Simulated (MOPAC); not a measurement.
# C2H4BClP− (SMILES C#C[BH-](P)Cl) at 6 levels

Wanted: a comparison of 6 runs (AM1, MNDO, PM6-D3H4, PM6-DH2, PM7) of C2H4BClP−. 

Program for the calculation: MOPAC 23.2.5.

## 1. Starting point

The species is C2H4BClP− (9 atoms), typed as a singlet with charge -1. As SMILES, `C#C[BH-](P)Cl`. The shape comes from GFN2-xTB, which is rough for such elements, and wasn't checked as a minimum.

Bond lengths: C1–C2 1.203 Å, C2–B3 1.549 Å, B3–P4 2.004 Å, B3–Cl5 1.889 Å, C1–H6 1.054 Å, B3–H7 1.199 Å, P4–H8 1.388 Å, P4–H9 1.389 Å. Some angles: C1–C2–B3 179.0°, C2–B3–P4 109.6°, C2–B3–Cl5 108.8°, P4–B3–Cl5 105.7°, C2–C1–H6 179.4°, C2–B3–H7 114.0°, P4–B3–H7 110.5°, Cl5–B3–H7 107.9°, B3–P4–H8 96.5°, B3–P4–H9 96.1°.

## 2. Energy and forces at AM1 (run 1)

Input file mol.mop:

```
AM1 1SCF BONDS GRADIENTS DISP CHARGE=-1 SINGLET THREADS=1 AUX(PRECISION=6)
C2H4BClP charge -1

C -0.245550 1 2.248330 1 0.690520 1
C 0.080640 1 1.181090 1 0.241800 1
B 0.511350 1 -0.181640 1 -0.356680 1
P -1.004280 1 -1.486130 1 -0.218930 1
Cl 0.829170 1 0.040150 1 -2.205540 1
H -0.540990 1 3.179530 1 1.087170 1
H 1.505330 1 -0.637910 1 0.135520 1
H -0.262640 1 -2.621030 1 -0.517100 1
H -0.873030 1 -1.722400 1 1.143240 1
```

Launch:

```console
$ mopac mol.mop
```

mol.out:

```text
MOPAC v23.2.5
AM1 CALCULATION RESULTS

 *  AM1        - The AM1 Hamiltonian to be used
 *  SINGLET    - SPIN STATE DEFINED AS A SINGLET
 *
 *
 *
 *                 CHARGE ON SYSTEM = -1
 *
 *
 *
 *  1SCF       - DO 1 SCF AND THEN STOP
 *  THREADS=1  - MULTI-THREADING NOT USED
 *  AUX        - OUTPUT AUXILIARY INFORMATION
 *  GRADIENTS  - ALL GRADIENTS TO BE PRINTED
 *  DISP       - PRINT DISPERSION AND HYDROGEN BOND ENERGIES
 *  BONDS      - FINAL BOND-ORDER MATRIX TO BE PRINTED
AM1 1SCF BONDS GRADIENTS DISP CHARGE=-1 SINGLET THREADS=1 AUX(PRECISION=6)
 C2H4BClP charge -1

   ATOM   CHEMICAL          X               Y               Z
  NUMBER   SYMBOL      (ANGSTROMS)     (ANGSTROMS)     (ANGSTROMS)

[... 35 lines left out ...]
          TOTAL ENERGY            =     -20348.33398 KCAL/MOL = ELECTRONIC ENERGY + CORE-CORE REPULSION
[... 3 lines left out ...]
                              SUM =        -12.46143 KCAL/MOL = FINAL HEAT OF FORMATION
[... 2 lines left out ...]
          ELECTRONIC ENERGY       =      -2445.44779 EV
[... 33 lines left out ...]
       FINAL  POINT  AND  DERIVATIVES
[... 64 lines left out ...]
 DIPOLE           X         Y         Z       TOTAL
[... 19 lines left out ...]
  0.1195  1.6549  1.4961  1.2752  1.7874  1.7970  1.6752  1.4841  1.8730  1.4250
  1.2092  0.8296  0.8984  1.1670 -2.1573 -1.9815 -1.9995 -2.0516 -2.0592 -1.9096
 -1.4136 -1.6280 -1.7061 -1.7852

            (VALENCIES)   BOND ORDERS

     1  C     (3.901)     2  C 2.885     6  H 0.936     4  P 0.024     5 Cl 0.021     3  B 0.021     7  H 0.013

     2  C     (3.824)     1  C 2.885     3  B 0.859     7  H 0.022     6  H 0.022     4  P 0.017     5 Cl 0.016

     3  B     (3.310)     7  H 0.900     2  C 0.859     5 Cl 0.785     4  P 0.734     1  C 0.021

     4  P     (2.822)     8  H 0.994     9  H 0.992     3  B 0.734     7  H 0.035     5 Cl 0.025     1  C 0.024
                          2  C 0.017

     5 Cl     (0.874)     3  B 0.785     4  P 0.025     7  H 0.022     1  C 0.021     2  C 0.016

     6  H     (0.969)     1  C 0.936     2  C 0.022
[... 5 lines of this table left out ...]
     9  H     (0.999)     4  P 0.992

 *                    *
 * JOB ENDED NORMALLY *
 *                    *

 TOTAL JOB TIME:             0.02 SECONDS

 == MOPAC DONE ==
```

Wall time 0.04 s (1 thread of Arm Neoverse N1, shared host).

## 3. Energy and gradient at MNDO (COSMO hexane) (run 2)

Input file mol.xyz:

```xyz
9

C     -0.245550     2.248330     0.690520
C      0.080640     1.181090     0.241800
B      0.511350    -0.181640    -0.356680
P     -1.004280    -1.486130    -0.218930
Cl     0.829170     0.040150    -2.205540
H     -0.540990     3.179530     1.087170
H      1.505330    -0.637910     0.135520
H     -0.262640    -2.621030    -0.517100
H     -0.873030    -1.722400     1.143240
```

Input file calc.py:

```python
from ase.calculators.mopac import MOPAC
from ase.io import read

molecule = read("mol.xyz")
pm = MOPAC(label="job", method="MNDO", task="1SCF GRADIENTS EPS=1.88 MULLIK THREADS=1 AUX(PRECISION=6)", charge=-1)
molecule.calc = pm
energy = molecule.get_potential_energy()
print(f"heat of formation: {energy:.6f} eV")
print("forces (eV/A):")
for sym, f in zip(molecule.get_chemical_symbols(), molecule.get_forces()):
    print(f"{sym:2s} {f[0]:10.5f} {f[1]:10.5f} {f[2]:10.5f}")
print("dipole (e A):", molecule.get_dipole_moment().round(4))
```

Launch:

```console
$ export ASE_MOPAC_COMMAND="mopac PREFIX.mop > /dev/null 2>&1"
$ python calc.py
```

Standard output:

```text
heat of formation: -3.101177 eV
forces (eV/A):
C    -0.09537    0.16382    0.12812
C     0.50608   -1.47136   -0.63683
B    -1.63369    0.10132    0.83884
P     2.71038    0.06644    0.97999
Cl    0.05339   -0.06379    0.06216
H     0.08582   -0.22000   -0.09271
H    -0.59120    0.23478   -0.26606
H    -0.72336    0.87758    0.01187
H    -0.31205    0.31120   -1.02539
dipole (e A): [-0.0073  0.0749  0.1917]
```

The calculator wrote job.mop:

```
MNDO 1SCF GRADIENTS EPS=1.88 MULLIK THREADS=1 AUX(PRECISION=6) DISP RELSCF=0.0001 CHARGE=-1 
Title: ASE calculation

 C  -0.24555 1 2.24833 1 0.69052 1
 C  0.08064 1 1.18109 1 0.2418 1
 B  0.51135 1 -0.18164 1 -0.35668 1
 P  -1.00428 1 -1.48613 1 -0.21893 1
 Cl 0.82917 1 0.04015 1 -2.20554 1
 H  -0.54099 1 3.17953 1 1.08717 1
 H  1.50533 1 -0.63791 1 0.13552 1
 H  -0.26264 1 -2.62103 1 -0.5171 1
 H  -0.87303 1 -1.7224 1 1.14324 1
```

It took 0.95 s on 1 thread of Arm Neoverse N1, shared host.

Runs 3 to 5 aren't shown in full; the table further down has their settings and results.

## 4. Energy and forces at PM7 (COSMO hexane) (run 6)

mol.xyz is that of step 3.

Input file calc.py:

```python
from ase.calculators.mopac import MOPAC
from ase.io import read

molecule = read("mol.xyz")
pm = MOPAC(label="job", method="PM7", task="1SCF GRADIENTS MULLIK EPS=1.88 AUX(PRECISION=6) THREADS=1", charge=-1)
molecule.calc = pm
energy = molecule.get_potential_energy()
print("E =", round(energy, 6), "eV")
print("forces (eV/A):")
for sym, f in zip(molecule.get_chemical_symbols(), molecule.get_forces()):
    print(f"{sym:2s} {f[0]:10.5f} {f[1]:10.5f} {f[2]:10.5f}")
homo, lumo = pm.get_homo_lumo_levels()
print(f"HOMO {homo:.3f} eV, LUMO {lumo:.3f} eV, gap {lumo - homo:.3f} eV")
```

Launch:

```console
$ export ASE_MOPAC_COMMAND="mopac PREFIX.mop > /dev/null 2>&1"
$ python calc.py
```

Standard output:

```text
E = -3.009676 eV
forces (eV/A):
C    -0.51818    1.48540    0.65628
C     0.86200   -1.28052   -0.37629
B     0.46758    2.55960   -1.79738
P    -1.76222    0.25971   -0.37991
Cl    0.41343    0.26057    0.49780
H     0.22526   -0.66209   -0.31495
H     0.34190    0.16838    0.25294
H     0.83206   -2.63099   -1.53958
H    -0.86183   -0.16006    3.00110
HOMO -7.649 eV, LUMO 1.677 eV, gap 9.326 eV
```

The calculator wrote job.mop:

```
PM7 1SCF GRADIENTS MULLIK EPS=1.88 AUX(PRECISION=6) THREADS=1 DISP RELSCF=0.0001 CHARGE=-1 
Title: ASE calculation

 C  -0.24555 1 2.24833 1 0.69052 1
 C  0.08064 1 1.18109 1 0.2418 1
 B  0.51135 1 -0.18164 1 -0.35668 1
 P  -1.00428 1 -1.48613 1 -0.21893 1
 Cl 0.82917 1 0.04015 1 -2.20554 1
 H  -0.54099 1 3.17953 1 1.08717 1
 H  1.50533 1 -0.63791 1 0.13552 1
 H  -0.26264 1 -2.62103 1 -0.5171 1
 H  -0.87303 1 -1.7224 1 1.14324 1
```

Wall time 0.95 s (1 thread of Arm Neoverse N1, shared host).

## 5. Overview of the runs

| run | level | keywords | dielectric constant | task | partner | heat of formation (kcal/mol) | HOMO energy (eV) | LUMO energy (eV) | HOMO–LUMO gap (eV) | wall time |
| --- | --- | --- | --- | --- | --- | --- | --- | --- | --- | --- |
| 1 | AM1 | BONDS DISP | – | gradient | base | -12.46 | -4.54 | 5.85 | 10.38 | 0.04 s |
| 2 | MNDO (COSMO hexane) | MULLIK | 1.88 | gradient | other method | -71.51 | -6.67 | 4.26 | 10.93 | 0.95 s |
| 3 | PM6-D3H4 | BONDS DISP | – | gradient | base | -12.05 | -4.53 | 5.42 | 9.95 | 0.04 s |
| 4 | PM6-DH2 (COSMO acetone) | BONDS DISP DISP | 20.5 | properties | base | -69.86 | -8.87 | 0.92 | 9.79 | 0.04 s |
| 5 | PM7 | BONDS DISP | – | gradient | base | -44.74 | -5.83 | 3.46 | 9.28 | 0.04 s |
| 6 | PM7 (COSMO hexane) | MULLIK | 1.88 | gradient | base | -69.40 | -7.65 | 1.68 | 9.33 | 0.95 s |

## 6. Summary of results

```
                       quantity           value
            run 6: total energy    -29.47522 Eh
             run 6: HOMO energy        -7.65 eV
             run 6: LUMO energy         1.68 eV
           run 6: HOMO–LUMO gap         9.33 eV
       run 6: dispersion energy    -2.63 kJ/mol
       run 6: heat of formation  -69.4 kcal/mol
run 6: largest force on an atom      3.162 eV/Å
```

What this shows: The HOMO–LUMO gap runs from 9.28 eV (PM7) to 10.93 eV (MNDO). Basis or surroundings differ between these two runs. All runs together took 2.1 s, the longest 0.95 s.
